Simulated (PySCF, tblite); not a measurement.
**C6H11FGeS: geometry, infrared bands and NMR shifts**

Aim: predict the infrared bands and NMR shifts of C6H11FGeS (`CS[C@@H]1CC(CF)=[CH][GeH2]1`).

The runs use tblite 0.8.0 and PySCF 2.14.0, with density-fitted response routines of our own; the level of theory stands in each step. All values are computed, except where a source is named. Atoms count from 0, in the outputs and in this text.

## Step 1: The molecule as given

20 atoms, charge 0, multiplicity 1; geometry from: force field or distance geometry start.

Bonds of the start (Å): C0–S1 1.84, S1–C2 1.82, C2–C3 1.54, C3–C4 1.51, C4–C5 1.51, C5–F6 1.38, C4–C7 1.34, C7–Ge8 1.88, Ge8–C2 1.93, C0–H9 1.10, C0–H10 1.11, C0–H11 1.12, C2–H12 1.12, C3–H13 1.11, C3–H14 1.12, C5–H15 1.10, C5–H16 1.11, C7–H17 1.09, Ge8–H18 1.56, Ge8–H19 1.55.

## Step 2: Optimising the geometry with GFN2-xTB

What the job is given:

```
{"job": {"kind": "relax", "xc": "GFN2-xTB", "basis": "xTB"}, "charge": 0, "multiplicity": 1}
C      3.070800    -0.529000     1.059100
S      2.374200     0.917300     0.166000
C      0.646500     0.573200     0.620900
C      0.041600    -0.583900    -0.205000
C     -1.373200    -0.268600    -0.618200
C     -2.265200    -1.314800    -1.235100
F     -3.387700    -1.478000    -0.454300
C     -1.760700     1.007900    -0.530100
Ge    -0.439800     2.122000     0.214900
H      4.161600    -0.527900     0.953200
H      2.657300    -1.469200     0.630200
H      2.808300    -0.469700     2.141300
H      0.536500     0.375900     1.716000
H      0.648200    -0.779100    -1.114600
H      0.042700    -1.507500     0.421700
H     -2.566300    -1.004600    -2.243100
H     -1.723800    -2.281200    -1.298700
H     -2.739300     1.351000    -0.866600
H     -0.938300     2.845100     1.502100
H      0.201400     3.031800    -0.862700
```

Command:

```sh
OMP_NUM_THREADS=1 python probes_run.py task.json out
```

The driver reads the jobs from task.json and runs them one after another.

Output:

```text
step      E/eV     max force
  0    -770.00087    1.813
  1    -770.13897    0.857
  2    -770.20452    0.517
  3    -770.22721    0.501
  4    -770.24519    0.317
  5    -770.26035    0.324
  6    -770.27268    0.332
  7    -770.28477    0.241
  8    -770.29570    0.225
  9    -770.30282    0.230
 10    -770.30623    0.139
 11    -770.30787    0.087
 12    -770.30931    0.090
 13    -770.31087    0.102
 14    -770.31232    0.076
 15    -770.31346    0.079
 16    -770.31436    0.085
 17    -770.31519    0.099
 18    -770.31595    0.080
 19    -770.31651    0.058
 20    -770.31687    0.039
 21    -770.31718    0.052
 22    -770.31750    0.053
 23    -770.31779    0.038
 24    -770.31796    0.033
 25    -770.31806    0.021
 26    -770.31814    0.026
 27    -770.31822    0.019
 28    -770.31828    0.018
 29    -770.31831    0.014
 30    -770.31834    0.014
 31    -770.31836    0.013
 32    -770.31838    0.014
 33    -770.31840    0.015
 34    -770.31844    0.016
 35    -770.31848    0.024
 36    -770.31854    0.022
 37    -770.31859    0.015
 38    -770.31864    0.018
 39    -770.31869    0.017
 40    -770.31876    0.025
 41    -770.31885    0.024
 42    -770.31896    0.021
 43    -770.31908    0.025
 44    -770.31922    0.028
 45    -770.31939    0.030
 46    -770.31956    0.029
 47    -770.31969    0.029
 48    -770.31981    0.032
 49    -770.31994    0.031
 50    -770.32010    0.026
 51    -770.32025    0.025
 52    -770.32037    0.028
 53    -770.32050    0.038
 54    -770.32063    0.034
 55    -770.32077    0.028
 56    -770.32087    0.024
 57    -770.32094    0.020
 58    -770.32100    0.023
 59    -770.32107    0.017
 60    -770.32114    0.020
 61    -770.32120    0.022
 62    -770.32127    0.023
 63    -770.32136    0.024
 64    -770.32147    0.024
 65    -770.32158    0.029
 66    -770.32169    0.033
 67    -770.32179    0.031
 68    -770.32198    0.029
 69    -770.32223    0.045
 70    -770.32264    0.059
 71    -770.32306    0.058
 72    -770.32339    0.049
 73    -770.32348    0.051
 74    -770.32382    0.049
 75    -770.32406    0.060
 76    -770.32460    0.061
 77    -770.32495    0.057
 78    -770.32550    0.064
 79    -770.32631    0.060
 80    -770.31097    0.688
 81    -770.32721    0.087
 82    -770.32783    0.076
 83    -770.32279    0.556
 84    -770.32923    0.075
 85    -770.33014    0.044
 86    -770.32006    0.674
 87    -770.33098    0.043
 88    -770.33159    0.052
 89    -770.32144    0.692
 90    -770.33252    0.058
 91    -770.33319    0.064
 92    -770.32417    0.688
 93    -770.33447    0.065
 94    -770.33531    0.076
 95    -770.33290    0.504
 96    -770.33734    0.094
 97    -770.33826    0.107
 98    -770.33975    0.284
 99    -770.34124    0.113
100    -770.34234    0.054
101    -770.34421    0.063
102    -770.34528    0.080
103    -770.34642    0.080
104    -770.34829    0.069
105    -770.34980    0.099
106    -770.35081    0.092
107    -770.35117    0.205
108    -770.35372    0.116
109    -770.35571    0.116
110    -770.35783    0.141
111    -770.35987    0.148
112    -770.36312    0.127
113    -770.36557    0.078
114    -770.36695    0.144
115    -770.36835    0.109
116    -770.36995    0.090
117    -770.37370    0.193
118    -770.37529    0.137
119    -770.37627    0.062
120    -770.37728    0.060
121    -770.37797    0.067
122    -770.37902    0.077
123    -770.38001    0.075
124    -770.38080    0.051
125    -770.38130    0.045
126    -770.38165    0.037
127    -770.38192    0.034
128    -770.38206    0.033
129    -770.38213    0.020
130    -770.38219    0.014
131    -770.38223    0.014
132    -770.38227    0.017
133    -770.38231    0.017
134    -770.38236    0.014
135    -770.38241    0.014
136    -770.38245    0.014
137    -770.38250    0.012
138    -770.38253    0.010
139    -770.38256    0.012
140    -770.38259    0.014
141    -770.38263    0.014
142    -770.38268    0.012
143    -770.38271    0.011
144    -770.38275    0.012
145    -770.38278    0.012
146    -770.38281    0.012
147    -770.38284    0.014
148    -770.38287    0.013
149    -770.38289    0.010
```

The steps of the relaxation: (not every step is listed) (the energy doesn't fall at every step)

| step | energy from step 0 (eV) | largest force (eV/Å) |
| --- | --- | --- |
| 0 | 0.0000 | 1.8135 |
| 1 | -0.1381 | 0.8570 |
| 2 | -0.2037 | 0.5165 |
| 3 | -0.2263 | 0.5006 |
| 4 | -0.2443 | 0.3175 |
| 5 | -0.2595 | 0.3240 |
| 6 | -0.2718 | 0.3323 |
| 7 | -0.2839 | 0.2411 |
| 8 | -0.2948 | 0.2249 |
| 21 | -0.3163 | 0.0519 |
| 34 | -0.3176 | 0.0156 |
| 47 | -0.3188 | 0.0293 |
| 60 | -0.3203 | 0.0199 |
| 73 | -0.3226 | 0.0508 |
| 86 | -0.3192 | 0.6741 |
| 99 | -0.3404 | 0.1129 |
| 112 | -0.3623 | 0.1273 |
| 125 | -0.3804 | 0.0455 |
| 138 | -0.3817 | 0.0104 |
| 144 | -0.3819 | 0.0120 |
| 145 | -0.3819 | 0.0117 |
| 146 | -0.3819 | 0.0124 |
| 147 | -0.3820 | 0.0140 |
| 148 | -0.3820 | 0.0127 |
| 149 | -0.3820 | 0.0099 |

Distances of close pairs at the start and the end, largest changes first:

| bond | before (Å) | after (Å) | change (Å) |
| --- | --- | --- | --- |
| C2–Ge8 | 1.935 | 1.997 | +0.063 |
| C7–Ge8 | 1.882 | 1.938 | +0.056 |
| Ge8–H18 | 1.558 | 1.505 | -0.054 |
| Ge8–H19 | 1.549 | 1.499 | -0.050 |
| C0–H11 | 1.115 | 1.087 | -0.028 |
| C2–H12 | 1.118 | 1.091 | -0.027 |
| C0–H10 | 1.113 | 1.086 | -0.027 |
| C3–H14 | 1.116 | 1.094 | -0.022 |

The end geometry stands in the next job.

## Step 3: Vibrational analysis with GFN2-xTB

What the job is given:

```
{"job": {"kind": "ir", "xc": "GFN2-xTB", "basis": "xTB"}, "charge": 0, "multiplicity": 1}
C      3.162990    -0.535051     0.859969
S      2.297445     0.880415     0.118076
C      0.599994     0.560823     0.686438
C     -0.060987    -0.604883    -0.056908
C     -1.420270    -0.224811    -0.586998
C     -2.191305    -1.349341    -1.211168
F     -3.417310    -0.942800    -1.669136
C     -1.850875     1.031471    -0.514629
Ge    -0.535153     2.167648     0.341164
H      4.209340    -0.436696     0.590660
H      2.763397    -1.464273     0.463389
H      3.051338    -0.498653     1.940566
H      0.672249     0.350159     1.754151
H      0.561257    -0.898657    -0.908403
H     -0.153691    -1.480775     0.592270
H     -1.650628    -1.761372    -2.073484
H     -2.375930    -2.152000    -0.485510
H     -2.811274     1.318157    -0.908182
H     -0.982405     2.862516     1.598663
H      0.126670     3.188802    -0.533964
```

Output:

```text
mode    cm-1     km/mol
  1     -13.4      3.29
  2      60.7      1.63
  3      68.6      7.53
  4     110.1      2.01
  5     150.1      0.23
  6     151.4      2.87
  7     174.9      7.22
  8     209.2      0.30
  9     274.4      1.34
 10     330.6     11.01
 11     386.9     12.31
 12     404.3     17.05
 13     462.7     26.60
 14     521.6     14.66
 15     533.3     11.96
 16     596.8    134.52
 17     618.0     29.01
 18     722.3     13.19
 19     733.3     17.72
 20     765.7     79.43
 21     788.7     28.19
 22     838.9    210.28
 23     909.5      5.50
 24     921.3      0.72
 25     940.6     16.04
 26     942.5      3.16
 27     973.1      2.20
 28    1013.5     37.92
 29    1061.5     51.45
 30    1094.0      8.36
 31    1097.8      5.00
 32    1159.0      1.11
 33    1205.5      6.95
 34    1209.8      4.94
 35    1243.3      6.11
 36    1306.6      2.24
 37    1317.0      3.70
 38    1325.9      2.70
 39    1423.6      2.46
 40    1451.4      6.40
 41    1453.1      7.87
 42    1459.6      1.80
 43    1665.7     46.09
 44    1960.1    276.01
 45    2029.4    392.87
 46    2900.7     19.43
 47    2916.7     23.03
 48    2926.1      9.83
 49    2938.6     45.07
 50    2950.6     35.16
 51    3016.3     10.04
 52    3022.9     11.61
 53    3061.0      4.80
 54    3098.0     11.33
```

The strongest bands and the atoms that carry them (share of the mass-weighted mode):

| cm⁻¹ | km/mol | atoms |
| --- | --- | --- |
| 597 | 134.5 | H19 53 %, H18 36 % |
| 766 | 79.4 | C2 31 %, H17 18 %, C7 12 % |
| 839 | 210.3 | H18 47 %, H19 46 % |
| 1062 | 51.5 | C5 23 %, C3 22 %, C2 21 %, F6 15 % |
| 1666 | 46.1 | C4 59 %, C7 36 % |
| 1960 | 276.0 | H18 80 %, H19 19 % |
| 2029 | 392.9 | H19 80 %, H18 18 % |
| 2939 | 45.1 | H12 62 %, H13 29 % |

## Step 4: Nuclear shieldings: PBE0/pcSseg-1

Settings changed since step 3:

```diff
@@ -1,2 +1,2 @@
-{"job": {"kind": "ir", "xc": "GFN2-xTB", "basis": "xTB"}, "charge": 0, "multiplicity": 1}
+{"job": {"kind": "nmr", "xc": "PBE0", "basis": "pcSseg-1"}, "charge": 0, "multiplicity": 1}
 C      3.162990    -0.535051     0.859969
```

With the program's defaults for keys left out, this is: GIAO PBE0/pcSseg-1 NMR shielding, non-relativistic, gas phase.

Output:

```text
coarse grid: 77304 points
cycle   1  E = -2809.1096616603  dE =  3.946e-01  |g| = 9.928e-01  |ddm| = 4.275e+00
cycle   2  E = -2809.0570469181  dE =  5.261e-02  |g| = 1.103e+00  |ddm| = 1.350e+00
cycle   3  E = -2809.2052434324  dE = -1.482e-01  |g| = 1.530e-01  |ddm| = 8.562e-01
cycle   4  E = -2809.2087625253  dE = -3.519e-03  |g| = 7.657e-02  |ddm| = 1.706e-01
cycle   5  E = -2809.2098971188  dE = -1.135e-03  |g| = 1.383e-02  |ddm| = 7.366e-02
cycle   6  E = -2809.2099432329  dE = -4.611e-05  |g| = 4.528e-03  |ddm| = 1.942e-02
cycle   7  E = -2809.2099472363  dE = -4.003e-06  |g| = 1.050e-03  |ddm| = 4.668e-03
final grid: 162728 points
cycle   8  E = -2809.2098762649  dE =  1.472e-07  |g| = 1.425e-03  |ddm| = 4.127e-03
cycle   9  E = -2809.2098755793  dE =  6.856e-07  |g| = 2.173e-03  |ddm| = 3.832e-03
cycle  10  E = -2809.2098767788  dE = -1.199e-06  |g| = 1.754e-04  |ddm| = 2.312e-03
cycle  11  E = -2809.2098767864  dE = -7.587e-09  |g| = 4.513e-05  |ddm| = 2.514e-04
cycle  12  E = -2809.2098767868  dE = -3.956e-10  |g| = 7.081e-06  |ddm| = 4.024e-05
converged SCF energy = -2809.2098767868

GIAO shielding tensors (ppm)
atom      isotropic    diamagn.    paramagn.     s11        s22        s33       span
  0 C      162.347     251.372     -89.025    139.823    161.120    186.098     46.275
  1 S      490.795    1056.947    -566.152    360.317    418.732    693.335    333.018
  2 C      154.585     251.655     -97.070    136.977    155.886    170.891     33.914
  3 C      138.393     250.930    -112.537    104.602    142.292    168.284     63.682
  4 C       20.045     262.367    -242.323    -92.947     36.319    116.762    209.708
  5 C       99.039     240.850    -141.811     68.035     80.182    148.901     80.867
  6 F      424.643     466.680     -42.037    405.702    406.444    461.782     56.080
  7 C       65.429     255.708    -190.278    -30.500     56.755    170.033    200.533
  8 Ge    1403.377    2754.190   -1350.814   1240.946   1409.501   1559.683    318.737
  9 H       29.760      28.458       1.302     24.630     26.245     38.406     13.776
 10 H       29.358      31.406      -2.049     23.699     28.723     35.652     11.953
 11 H       29.601      29.977      -0.376     24.743     27.526     36.533     11.790
 12 H       29.149      33.283      -4.135     25.397     27.485     34.564      9.167
 13 H       29.283      32.782      -3.499     23.723     31.176     32.949      9.225
 14 H       28.713      33.390      -4.678     23.471     28.495     34.171     10.700
 15 H       26.497      27.576      -1.079     21.567     28.329     29.594      8.027
 16 H       26.576      27.593      -1.017     21.619     28.420     29.689      8.070
 17 H       25.375      31.827      -6.452     22.643     25.588     27.895      5.252
 18 H       26.831      29.064      -2.232     20.209     21.315     38.970     18.761
 19 H       27.082      29.086      -2.004     20.256     22.777     38.214     17.958
```

Wall time 2.2 min (1 thread of Arm Neoverse N1, shared host); peak memory 1.1 GiB.

Shifts follow as δ = σ(reference) − σ, with reference shieldings (ppm) from runs at the same level and on the same kind of geometry: 1H TMS 31.72, 13C TMS 186.9, 19F CFCl3 170.9, 33S CS2 504, 73Ge GeMe4 1331. The references are single molecules in the gas phase, so shifts against H2O, NH3, PH3, H3PO4 or CFCl3 are not on the usual liquid scales and can be off by tens of ppm. Atoms listed in one row are averaged.

| atoms | environment | σ (ppm) | δ (ppm) |
| --- | --- | --- | --- |
| C4 | fully substituted alkene carbon | 20.0 | 166.9 |
| C7 | alkene CH | 65.4 | 121.5 |
| C5 | allylic sp3 CH2 bonded to F | 99.0 | 87.9 |
| C3 | allylic sp3 CH2 | 138.4 | 48.5 |
| C2 | sp3 CH bonded to Ge and S | 154.6 | 32.3 |
| C0 | methyl carbon bonded to S | 162.3 | 24.6 |
| H17 | hydrogen on an alkene CH | 25.38 | 6.34 |
| H15 | hydrogen on an allylic sp3 CH2 bonded to F | 26.50 | 5.22 |
| H16 | hydrogen on an allylic sp3 CH2 bonded to F | 26.58 | 5.14 |
| H18 | hydrogen on a germanium bonded to 2 C, in a 5-membered ring | 26.83 | 4.89 |
| H19 | hydrogen on a germanium bonded to 2 C, in a 5-membered ring | 27.08 | 4.63 |
| H14 | hydrogen on an allylic sp3 CH2 | 28.71 | 3.00 |
| H12 | hydrogen on an sp3 CH bonded to Ge and S | 29.15 | 2.57 |
| H13 | hydrogen on an allylic sp3 CH2 | 29.28 | 2.43 |
| H9, H10, H11 | hydrogen on a methyl carbon bonded to S | 29.57 | 2.14 |
| S1 | sulfide sulfur | 491 | 13 |
| F6 | fluorine on an sp3 carbon | 424.6 | -253.7 |
| Ge8 | germanium bonded to 2 C, 2 H, in a 5-membered ring | 1403 | -72 |

The run also stored atomic charges by several schemes (e):

| atoms | Mulliken | IAO | Hirshfeld | ESP fit |
| --- | --- | --- | --- | --- |
| C0 | -0.37 | -0.51 | -0.12 | -0.42 |
| S1 | -0.01 | 0.08 | -0.02 | -0.15 |
| C2 | -0.67 | -0.43 | -0.11 | -0.40 |
| C3 | -0.05 | -0.28 | -0.08 | -0.18 |
| C4 | -0.39 | 0.01 | 0.00 | 0.17 |
| C5 | 0.32 | 0.04 | 0.03 | -0.07 |
| F6 | -0.33 | -0.32 | -0.11 | -0.21 |
| C7 | -0.32 | -0.42 | -0.16 | -0.36 |
| Ge8 | 0.63 | 0.64 | 0.33 | 0.35 |

Mayer bond orders: C0–S1 0.99, S1–C2 1.01, C2–C3 0.92, C3–C4 1.02, C4–C5 1.01, C5–F6 0.91, C4–C7 1.82, C7–Ge8 0.90, Ge8–C2 0.83.

Ring of atoms C2, C3, C4, C7, Ge8: NICS(0) -2.6, NICS(1) -3.2, NICS(1)zz -1.0 ppm (means of both faces).

The fields below are evaluated on a grid from the run's orbitals.

Frontier orbitals at PBE0/pcSseg-1, with the share of their density that lies nearest to each atom:

| orbital | energy (eV) | lies on |
| --- | --- | --- |
| HOMO | -6.38 | S1 77 % |
| LUMO | -0.09 | C4, C7 about 31 % each; H17 7 % |

ELF in a plane through or near 10 of the atoms.

Values, 10 rows by 14 columns:
```
0.00 0.00 0.00 0.00 0.00 0.00 0.00 0.00 0.00 0.00 0.00 0.00 0.00 0.00
0.00 0.00 0.00 0.00 0.00 0.00 0.01 0.03 0.01 0.00 0.00 0.00 0.00 0.00
0.00 0.00 0.00 0.00 0.00 0.00 0.18 0.46 0.23 0.01 0.00 0.00 0.00 0.00
0.00 0.00 0.00 0.29 0.66 0.08 0.34 0.41 0.34 0.45 0.91 0.02 0.00 0.00
0.00 0.00 0.01 0.11 0.80 0.73 0.26 0.34 0.57 0.35 0.79 0.00 0.00 0.00
0.00 0.00 0.36 0.60 0.69 0.20 0.66 0.21 0.30 0.69 0.50 0.74 0.03 0.00
0.00 0.00 0.21 0.44 1.00 0.45 0.21 0.46 0.04 0.25 0.43 0.77 0.05 0.00
0.00 0.00 0.00 0.06 0.75 0.04 0.01 0.01 0.01 0.15 0.04 0.00 0.00 0.00
0.00 0.00 0.00 0.00 0.00 0.00 0.00 0.00 0.00 0.00 0.00 0.00 0.00 0.00
0.00 0.00 0.00 0.00 0.00 0.00 0.00 0.00 0.00 0.00 0.00 0.00 0.00 0.00
```
The map spans 13.5 Å across and 11.7 Å up, centred on the molecule. Atoms in the plane (x, y in Å): C0 (-3.2, -0.7), C2 (-0.8, 0.6), C3 (0.1, -0.6), C4 (1.5, -0.2), C5 (2.5, -1.3), F6 (3.8, -0.9), C7 (1.9, 1.1), Ge8 (0.3, 2.2), H10 (-2.7, -1.6), H17 (2.9, 1.4).

log10 of the density (e/Å³) in the same plane.

Values, 10 rows by 14 columns:
```
-4.0 -4.0 -4.0 -4.0 -4.0 -4.0 -4.0 -4.0 -4.0 -4.0 -4.0 -4.0 -4.0 -4.0
-4.0 -4.0 -4.0 -4.0 -4.0 -3.6 -2.6 -2.3 -2.6 -3.5 -4.0 -4.0 -4.0 -4.0
-4.0 -4.0 -4.0 -3.9 -3.1 -2.5 -1.3 -0.6 -1.1 -2.2 -3.1 -4.0 -4.0 -4.0
-4.0 -4.0 -3.7 -2.2 -1.5 -1.4 -0.6  2.1 -0.2 -0.7 -1.2 -2.7 -4.0 -4.0
-4.0 -3.8 -2.4 -1.3 -0.3 -0.1  0.3 -0.5  0.0  0.3 -0.7 -2.1 -3.9 -4.0
-4.0 -2.9 -1.2  0.0 -0.1 -0.7 -0.2  0.4  0.5  0.0 -0.2 -0.1 -2.1 -4.0
-4.0 -3.1 -1.6 -0.6  0.2 -1.1 -1.0 -0.5 -1.1  0.3 -0.1 -0.3 -2.1 -4.0
-4.0 -4.0 -3.1 -2.2 -1.7 -2.3 -2.6 -2.4 -2.2 -1.3 -1.7 -2.7 -4.0 -4.0
-4.0 -4.0 -4.0 -4.0 -3.9 -4.0 -4.0 -4.0 -3.7 -3.2 -3.4 -4.0 -4.0 -4.0
-4.0 -4.0 -4.0 -4.0 -4.0 -4.0 -4.0 -4.0 -4.0 -4.0 -4.0 -4.0 -4.0 -4.0
```
The map spans 13.5 Å across and 11.7 Å up, centred on the molecule. Atoms in the plane (x, y in Å): C0 (-3.2, -0.7), C2 (-0.8, 0.6), C3 (0.1, -0.6), C4 (1.5, -0.2), C5 (2.5, -1.3), F6 (3.8, -0.9), C7 (1.9, 1.1), Ge8 (0.3, 2.2), H10 (-2.7, -1.6), H17 (2.9, 1.4).

On the surface of density 0.002 e/bohr³ the electrostatic potential runs from -1.05 V near S1 to 1.10 V near H16.

## Step 5: Summary of results

```
                                                              quantity                                                     value
                             strongest single infrared mode (GFN2-xTB)                                     2029 cm⁻¹, 393 km/mol
                                          zero-point energy (GFN2-xTB)                                             92.8 kcal/mol
                                13C shifts against TMS (PBE0/pcSseg-1)                  166.9, 121.5, 87.9, 48.5, 32.3, 24.6 ppm
1H shifts against TMS (PBE0/pcSseg-1, means over atoms taken as alike)  6.34, 5.22, 5.14, 4.89, 4.63, 3.00, 2.57, 2.43, 2.14 ppm
                                33S shifts against CS2 (PBE0/pcSseg-1)                                                    13 ppm
                              19F shifts against CFCl3 (PBE0/pcSseg-1)                                                -253.7 ppm
                             73Ge shifts against GeMe4 (PBE0/pcSseg-1)                                                   -72 ppm
                                 surface potential, least and greatest                                        -1.05 V and 1.10 V
```

What this shows: Over 149 steps the energy fell by 0.382 eV; of the close pairs, C2–Ge8 changed most, 1.935 to 1.997 Å. The lowest mode is slightly imaginary (13i cm⁻¹), a soft motion within the noise of the Hessian, so the minimum is not strictly shown. The strongest single mode, at 2029 cm⁻¹, moves mainly H19. Unscaled tight-binding wavenumbers are off by several per cent, some by more. Its intensities can rank the bands wrongly. The most deshielded hydrogen is H17 (hydrogen on an alkene CH), at 6.34 ppm: olefinic region. Spin-orbit coupling is left out, which matters for shieldings and couplings at and beside the heavy atoms.
